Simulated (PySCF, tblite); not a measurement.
# BHSe: diradical character, part 2 of 4

tblite 0.8.0 and PySCF 2.14.0. Atoms count from 0.

### 8 Diradical character: r2SCAN/def2-TZVP, geometry of multiplicity 3

Job settings and geometry (Å):

```
{"job": {"kind": "bs", "xc": "r2SCAN", "basis": "def2-TZVP", "rks": true, "grid": 2}, "charge": 0, "high_spin_multiplicity": 3}
B      1.406676    -0.267818    -0.002862
Se    -0.181798     0.681725    -0.023910
H     -1.201917    -0.418982     0.001665
```

Level: r2SCAN/def2-TZVP high-spin, broken-symmetry and restricted single points, gas phase.

What it wrote:

```text
high-spin state, multiplicity 3
final grid: 29656 points
cycle   1  E = -2426.8417885326  dE = -1.713e-02  |g| = 9.843e-02  |ddm| = 2.488e-01
cycle   2  E = -2426.8397100428  dE =  2.078e-03  |g| = 1.047e-01  |ddm| = 1.308e-01
cycle   3  E = -2426.8426780059  dE = -2.968e-03  |g| = 3.509e-02  |ddm| = 1.042e-01
cycle   4  E = -2426.8436771162  dE = -9.991e-04  |g| = 1.901e-03  |ddm| = 3.885e-02
cycle   5  E = -2426.8436819263  dE = -4.810e-06  |g| = 8.377e-04  |ddm| = 3.838e-03
cycle   6  E = -2426.8436830174  dE = -1.091e-06  |g| = 3.281e-04  |ddm| = 1.951e-03
cycle   7  E = -2426.8436832265  dE = -2.091e-07  |g| = 1.416e-04  |ddm| = 9.158e-04
cycle   8  E = -2426.8436832579  dE = -3.135e-08  |g| = 3.041e-05  |ddm| = 3.556e-04
cycle   9  E = -2426.8436832591  dE = -1.290e-09  |g| = 1.470e-05  |ddm| = 7.650e-05
converged SCF energy = -2426.8436832591

broken-symmetry state, M_S = 0, start: spins of the second site flipped
final grid: 29656 points
cycle   1  E = -2426.8606474991  dE = -4.078e-02  |g| = 7.043e-02  |ddm| = 5.698e-01
cycle   2  E = -2426.8652938217  dE = -4.646e-03  |g| = 4.162e-02  |ddm| = 1.991e-01
cycle   3  E = -2426.8665559301  dE = -1.262e-03  |g| = 3.031e-02  |ddm| = 1.026e-01
cycle   4  E = -2426.8672241297  dE = -6.682e-04  |g| = 1.168e-02  |ddm| = 3.900e-02
cycle   5  E = -2426.8673845837  dE = -1.605e-04  |g| = 2.976e-03  |ddm| = 2.457e-02
cycle   6  E = -2426.8674024452  dE = -1.786e-05  |g| = 1.506e-03  |ddm| = 9.829e-03
cycle   7  E = -2426.8674054582  dE = -3.013e-06  |g| = 7.318e-04  |ddm| = 3.497e-03
cycle   8  E = -2426.8674064575  dE = -9.993e-07  |g| = 2.637e-04  |ddm| = 2.178e-03
cycle   9  E = -2426.8674066569  dE = -1.994e-07  |g| = 1.495e-04  |ddm| = 9.662e-04
cycle  10  E = -2426.8674067052  dE = -4.837e-08  |g| = 7.834e-05  |ddm| = 5.026e-04
cycle  11  E = -2426.8674067163  dE = -1.105e-08  |g| = 2.098e-05  |ddm| = 2.882e-04
cycle  12  E = -2426.8674067168  dE = -5.584e-10  |g| = 4.769e-06  |ddm| = 5.547e-05
converged SCF energy = -2426.8674067168

<S^2> high spin = 2.0168, broken symmetry = 0.4148
E(HS) - E(BS) = 5206.70 cm-1
J_noodleman = -5206.70 cm-1
J_unprojected = -2603.35 cm-1
J_yamaguchi = -3250.21 cm-1

restricted closed-shell singlet
final grid: 29656 points
cycle   1  E = -2426.8549565920  dE = -6.000e-03  |g| = 1.347e-01  |ddm| = 7.401e-01
cycle   2  E = -2426.8327509073  dE =  2.221e-02  |g| = 2.835e-01  |ddm| = 5.976e-01
cycle   3  E = -2426.8632698719  dE = -3.052e-02  |g| = 3.521e-02  |ddm| = 2.994e-01
cycle   4  E = -2426.8636265989  dE = -3.567e-04  |g| = 4.888e-03  |ddm| = 3.777e-02
cycle   5  E = -2426.8636337573  dE = -7.158e-06  |g| = 2.211e-03  |ddm| = 7.279e-03
cycle   6  E = -2426.8636354705  dE = -1.713e-06  |g| = 5.469e-04  |ddm| = 3.626e-03
cycle   7  E = -2426.8636355862  dE = -1.157e-07  |g| = 3.017e-04  |ddm| = 1.220e-03
cycle   8  E = -2426.8636356154  dE = -2.923e-08  |g| = 2.380e-05  |ddm| = 3.457e-04
cycle   9  E = -2426.8636356156  dE = -2.005e-10  |g| = 1.117e-05  |ddm| = 8.573e-05
converged SCF energy = -2426.8636356156
```

Wall time 12 s (1 thread of Arm Neoverse V1, shared host); peak memory 0.29 GiB.

J and the spin gap of this run are not to be taken as properties: the broken-symmetry state has ⟨S²⟩ 0.41 where antiparallel sites give about 1.0, so the electrons meant to stay apart are largely paired.

From this job:

| quantity | value |
| --- | --- |
| closed shell less high spin | -12.5 kcal/mol |

### 9 Diradical character: M06-2X/def2-TZVP, geometry of multiplicity 3

Job settings and geometry (Å):

```
{"job": {"kind": "bs", "xc": "M06-2X", "basis": "def2-TZVP", "rks": true, "grid": 2}, "charge": 0, "high_spin_multiplicity": 3}
B      1.406676    -0.267818    -0.002862
Se    -0.181798     0.681725    -0.023910
H     -1.201917    -0.418982     0.001665
```

Level: M06-2X/def2-TZVP high-spin, broken-symmetry and restricted single points, gas phase.

What it wrote:

```text
high-spin state, multiplicity 3
final grid: 29656 points
cycle   1  E = -2426.4479380643  dE =  4.102e-01  |g| = 5.931e-01  |ddm| = 2.157e+00
cycle   2  E = -2426.4302641191  dE =  1.767e-02  |g| = 6.829e-01  |ddm| = 2.660e+00
cycle   3  E = -2426.8518500046  dE = -4.216e-01  |g| = 1.523e-01  |ddm| = 1.285e+00
cycle   4  E = -2426.8700092945  dE = -1.816e-02  |g| = 5.051e-02  |ddm| = 2.303e-01
cycle   5  E = -2426.8724496672  dE = -2.440e-03  |g| = 2.267e-02  |ddm| = 9.851e-02
cycle   6  E = -2426.8729659934  dE = -5.163e-04  |g| = 9.655e-03  |ddm| = 4.003e-02
cycle   7  E = -2426.8730426052  dE = -7.661e-05  |g| = 3.637e-03  |ddm| = 1.359e-02
cycle   8  E = -2426.8730609875  dE = -1.838e-05  |g| = 1.400e-03  |ddm| = 7.521e-03
cycle   9  E = -2426.8730653872  dE = -4.400e-06  |g| = 7.608e-04  |ddm| = 5.106e-03
cycle  10  E = -2426.8730665859  dE = -1.199e-06  |g| = 2.795e-04  |ddm| = 1.853e-03
cycle  11  E = -2426.8730668021  dE = -2.162e-07  |g| = 8.128e-05  |ddm| = 8.862e-04
cycle  12  E = -2426.8730668143  dE = -1.220e-08  |g| = 2.551e-05  |ddm| = 3.014e-04
cycle  13  E = -2426.8730668154  dE = -1.069e-09  |g| = 5.430e-06  |ddm| = 6.789e-05
converged SCF energy = -2426.8730668154

broken-symmetry state, M_S = 0, start: spins of the second site flipped
final grid: 29656 points
cycle   1  E = -2426.8880619349  dE = -3.471e-02  |g| = 7.277e-02  |ddm| = 3.783e-01
cycle   2  E = -2426.8988520486  dE = -1.079e-02  |g| = 2.784e-02  |ddm| = 1.783e-01
cycle   3  E = -2426.9029976238  dE = -4.146e-03  |g| = 2.139e-02  |ddm| = 9.913e-02
cycle   4  E = -2426.9049399326  dE = -1.942e-03  |g| = 1.538e-02  |ddm| = 7.420e-02
cycle   5  E = -2426.9071284778  dE = -2.189e-03  |g| = 1.042e-02  |ddm| = 1.287e-01
cycle   6  E = -2426.9076936495  dE = -5.652e-04  |g| = 7.988e-03  |ddm| = 3.778e-02
cycle   7  E = -2426.9083102362  dE = -6.166e-04  |g| = 6.245e-03  |ddm| = 5.440e-02
cycle   8  E = -2426.9087112318  dE = -4.010e-04  |g| = 4.365e-03  |ddm| = 4.963e-02
cycle   9  E = -2426.9090235524  dE = -3.123e-04  |g| = 3.180e-03  |ddm| = 5.264e-02
cycle  10  E = -2426.9092880058  dE = -2.645e-04  |g| = 2.501e-03  |ddm| = 6.784e-02
cycle  11  E = -2426.9093096104  dE = -2.160e-05  |g| = 2.027e-03  |ddm| = 7.768e-03
cycle  12  E = -2426.9093941871  dE = -8.458e-05  |g| = 2.497e-03  |ddm| = 4.452e-02
cycle  13  E = -2426.9094072494  dE = -1.306e-05  |g| = 1.948e-03  |ddm| = 8.679e-03
cycle  14  E = -2426.9094251652  dE = -1.792e-05  |g| = 1.115e-03  |ddm| = 1.516e-02
cycle  15  E = -2426.9094429409  dE = -1.778e-05  |g| = 6.128e-04  |ddm| = 3.345e-02
cycle  16  E = -2426.9094431521  dE = -2.112e-07  |g| = 5.092e-04  |ddm| = 8.412e-04
cycle  17  E = -2426.9094436207  dE = -4.686e-07  |g| = 2.452e-04  |ddm| = 3.363e-03
cycle  18  E = -2426.9094437271  dE = -1.065e-07  |g| = 6.046e-05  |ddm| = 2.057e-03
cycle  19  E = -2426.9094437291  dE = -1.984e-09  |g| = 3.667e-05  |ddm| = 6.028e-04
converged SCF energy = -2426.9094437291

<S^2> high spin = 2.0137, broken symmetry = 0.0000
E(HS) - E(BS) = 7983.81 cm-1
J_noodleman = -7983.81 cm-1
J_unprojected = -3991.90 cm-1
J_yamaguchi = -3964.78 cm-1

restricted closed-shell singlet
final grid: 29656 points
cycle   1  E = -2426.9077589162  dE = -1.197e-02  |g| = 6.828e-02  |ddm| = 5.179e-01
cycle   2  E = -2426.9081794274  dE = -4.205e-04  |g| = 6.159e-02  |ddm| = 1.653e-01
cycle   3  E = -2426.9094161739  dE = -1.237e-03  |g| = 1.103e-02  |ddm| = 7.326e-02
cycle   4  E = -2426.9094421841  dE = -2.601e-05  |g| = 1.599e-03  |ddm| = 9.778e-03
cycle   5  E = -2426.9094436204  dE = -1.436e-06  |g| = 3.749e-04  |ddm| = 3.120e-03
cycle   6  E = -2426.9094437177  dE = -9.727e-08  |g| = 1.616e-04  |ddm| = 9.776e-04
cycle   7  E = -2426.9094437309  dE = -1.323e-08  |g| = 3.363e-05  |ddm| = 3.376e-04
cycle   8  E = -2426.9094437320  dE = -1.048e-09  |g| = 1.512e-05  |ddm| = 1.101e-04
converged SCF energy = -2426.9094437320
```

It took 12 s on 1 thread of Arm Neoverse V1, shared host; peak memory 0.33 GiB.

The broken-symmetry state collapsed to a closed shell, so its J has no meaning.

Key values:

| quantity | value |
| --- | --- |
| closed shell less high spin | -22.8 kcal/mol |

### 10 Diradical character: CASSCF and SC-NEVPT2/def2-TZVP, X2C (2,2), geometry of multiplicity 3

Job settings and geometry (Å):

```
{"job": {"kind": "cas", "basis": "def2-TZVP", "active": "natural", "max": 8, "x2c": true}, "charge": 0, "high_spin_multiplicity": 3}
B      1.406676    -0.267818    -0.002862
Se    -0.181798     0.681725    -0.023910
H     -1.201917    -0.418982     0.001665
```

With the program's defaults for keys left out, this is: CASSCF and SC-NEVPT2/def2-TZVP spin states, scalar X2C, gas phase.

What it wrote:

```text
start orbitals: natural orbitals of the high-spin HF determinant (converged)
active space: 2 electrons in 2 orbitals, 19 closed; orbitals optimised for multiplicities 3 1
macro   0  E = -2446.9994205338  dE =  0.000e+00  |g| = 1.598e-01
macro   1  E = -2447.0042620249  dE = -4.841e-03  |g| = 4.584e-02
macro   2  E = -2447.0049550305  dE = -6.930e-04  |g| = 2.099e-02
macro   3  E = -2447.0050111766  dE = -5.615e-05  |g| = 1.067e-02
macro   4  E = -2447.0050254513  dE = -1.427e-05  |g| = 3.946e-03
macro   5  E = -2447.0050273749  dE = -1.924e-06  |g| = 1.146e-03
macro   6  E = -2447.0050276657  dE = -2.907e-07  |g| = 2.812e-04
macro   7  E = -2447.0050276828  dE = -1.714e-08  |g| = 1.196e-04
CASSCF converged, mean energy = -2447.0050276828
2S+1 = 3  root 0  E(CAS) = -2446.98993440  E(NEVPT2) = -2447.31164996  occupations 1.000 1.000
2S+1 = 1  root 0  E(CAS) = -2447.02012097  E(NEVPT2) = -2447.35120340  occupations 1.881 0.119
2S+1 = 1  root 1  E(CAS) = -2446.85732223  E(NEVPT2) = -2447.24074237  occupations 1.004 0.996
2S+1 = 1  root 2  E(CAS) = -2446.73986612  E(NEVPT2) = -2447.11814534  occupations 1.881 0.119
D(spin-spin) = -0.3664 cm-1, E/D = 0.233
D(spin-orbit) = -0.0102 cm-1, D(total) = -0.3613 cm-1, E/D = 0.222
```

It took 2.7 s on 1 thread of Arm Neoverse V1, shared host; peak memory 0.33 GiB.

Key values:

| quantity | value |
| --- | --- |
| low less high spin (NEVPT2) | -24.8 kcal/mol |
| diradical index y0 | 0.12 |
| zero-field D | -0.361 cm⁻¹ |

### 11 Diradical character: M06-2X/def2-TZVP, X2C, geometry of multiplicity 3

Job settings and geometry (Å):

```
{"job": {"kind": "bs", "xc": "M06-2X", "basis": "def2-TZVP", "rks": true, "grid": 2, "x2c": true}, "charge": 0, "high_spin_multiplicity": 3}
B      1.406676    -0.267818    -0.002862
Se    -0.181798     0.681725    -0.023910
H     -1.201917    -0.418982     0.001665
```

Method: M06-2X/def2-TZVP high-spin, broken-symmetry and restricted single points, scalar X2C, gas phase.

What it wrote:

```text
high-spin state, multiplicity 3
coarse grid: 14984 points
cycle   1  E = -2448.8107334249  dE = -6.480e-01  |g| = 1.399e-01  |ddm| = 1.218e+00
cycle   2  E = -2448.8266037130  dE = -1.587e-02  |g| = 1.349e-01  |ddm| = 3.938e-01
cycle   3  E = -2448.8390784461  dE = -1.247e-02  |g| = 3.574e-02  |ddm| = 1.322e-01
cycle   4  E = -2448.8413981094  dE = -2.320e-03  |g| = 1.705e-02  |ddm| = 8.823e-02
cycle   5  E = -2448.8418850211  dE = -4.869e-04  |g| = 6.876e-03  |ddm| = 4.075e-02
cycle   6  E = -2448.8420006220  dE = -1.156e-04  |g| = 2.782e-03  |ddm| = 2.296e-02
cycle   7  E = -2448.8420165803  dE = -1.596e-05  |g| = 1.297e-03  |ddm| = 7.706e-03
cycle   8  E = -2448.8420196012  dE = -3.021e-06  |g| = 5.744e-04  |ddm| = 4.565e-03
final grid: 29656 points
cycle   9  E = -2448.8412657181  dE = -2.186e-06  |g| = 5.945e-04  |ddm| = 4.568e-03
cycle  10  E = -2448.8412658812  dE = -1.631e-07  |g| = 5.676e-04  |ddm| = 1.401e-03
cycle  11  E = -2448.8412660685  dE = -1.873e-07  |g| = 1.319e-04  |ddm| = 5.918e-04
cycle  12  E = -2448.8412661110  dE = -4.254e-08  |g| = 7.369e-05  |ddm| = 3.095e-04
cycle  13  E = -2448.8412661224  dE = -1.138e-08  |g| = 3.155e-05  |ddm| = 2.206e-04
cycle  14  E = -2448.8412661247  dE = -2.268e-09  |g| = 1.327e-05  |ddm| = 9.192e-05
converged SCF energy = -2448.8412661247

broken-symmetry state, M_S = 0, start: spins of the second site flipped
final grid: 29656 points
cycle   1  E = -2448.8573871125  dE = -3.539e-02  |g| = 6.972e-02  |ddm| = 3.636e-01
cycle   2  E = -2448.8680457680  dE = -1.066e-02  |g| = 2.816e-02  |ddm| = 1.748e-01
cycle   3  E = -2448.8723134156  dE = -4.268e-03  |g| = 2.168e-02  |ddm| = 9.980e-02
cycle   4  E = -2448.8743653720  dE = -2.052e-03  |g| = 1.557e-02  |ddm| = 7.735e-02
cycle   5  E = -2448.8765696061  dE = -2.204e-03  |g| = 1.084e-02  |ddm| = 1.264e-01
cycle   6  E = -2448.8771793047  dE = -6.097e-04  |g| = 8.374e-03  |ddm| = 3.912e-02
cycle   7  E = -2448.8778042779  dE = -6.250e-04  |g| = 6.193e-03  |ddm| = 5.149e-02
cycle   8  E = -2448.8783089791  dE = -5.047e-04  |g| = 4.465e-03  |ddm| = 6.104e-02
cycle   9  E = -2448.8785953357  dE = -2.864e-04  |g| = 3.128e-03  |ddm| = 4.646e-02
cycle  10  E = -2448.8788832782  dE = -2.879e-04  |g| = 3.023e-03  |ddm| = 7.466e-02
cycle  11  E = -2448.8788983584  dE = -1.508e-05  |g| = 2.598e-03  |ddm| = 5.574e-03
cycle  12  E = -2448.8789600345  dE = -6.168e-05  |g| = 2.508e-03  |ddm| = 3.180e-02
cycle  13  E = -2448.8789856347  dE = -2.560e-05  |g| = 1.685e-03  |ddm| = 1.814e-02
cycle  14  E = -2448.8789969369  dE = -1.130e-05  |g| = 8.822e-04  |ddm| = 1.108e-02
cycle  15  E = -2448.8790074178  dE = -1.048e-05  |g| = 4.120e-04  |ddm| = 2.379e-02
cycle  16  E = -2448.8790076456  dE = -2.278e-07  |g| = 2.679e-04  |ddm| = 1.681e-03
cycle  17  E = -2448.8790077780  dE = -1.324e-07  |g| = 4.953e-05  |ddm| = 2.417e-03
cycle  18  E = -2448.8790077796  dE = -1.588e-09  |g| = 3.748e-05  |ddm| = 8.473e-05
converged SCF energy = -2448.8790077796

<S^2> high spin = 2.0137, broken symmetry = 0.0000
E(HS) - E(BS) = 8283.34 cm-1
J_noodleman = -8283.34 cm-1
J_unprojected = -4141.67 cm-1
J_yamaguchi = -4113.50 cm-1

restricted closed-shell singlet
final grid: 29656 points
cycle   1  E = -2448.8773897056  dE = -1.186e-02  |g| = 6.694e-02  |ddm| = 5.109e-01
cycle   2  E = -2448.8778101355  dE = -4.204e-04  |g| = 5.974e-02  |ddm| = 1.605e-01
cycle   3  E = -2448.8789791400  dE = -1.169e-03  |g| = 1.124e-02  |ddm| = 7.115e-02
cycle   4  E = -2448.8790061909  dE = -2.705e-05  |g| = 1.618e-03  |ddm| = 9.497e-03
cycle   5  E = -2448.8790076550  dE = -1.464e-06  |g| = 3.997e-04  |ddm| = 3.136e-03
cycle   6  E = -2448.8790077639  dE = -1.089e-07  |g| = 1.696e-04  |ddm| = 9.881e-04
cycle   7  E = -2448.8790077795  dE = -1.568e-08  |g| = 3.935e-05  |ddm| = 3.597e-04
cycle   8  E = -2448.8790077812  dE = -1.655e-09  |g| = 1.738e-05  |ddm| = 1.272e-04
converged SCF energy = -2448.8790077812
```

Wall time 11 s (1 thread of Arm Neoverse V1, shared host); peak memory 0.33 GiB.

The broken-symmetry state collapsed to a closed shell, so its J has no meaning.

From this job:

| quantity | value |
| --- | --- |
| closed shell less high spin | -23.7 kcal/mol |

(Continued in part 3 of 4.)
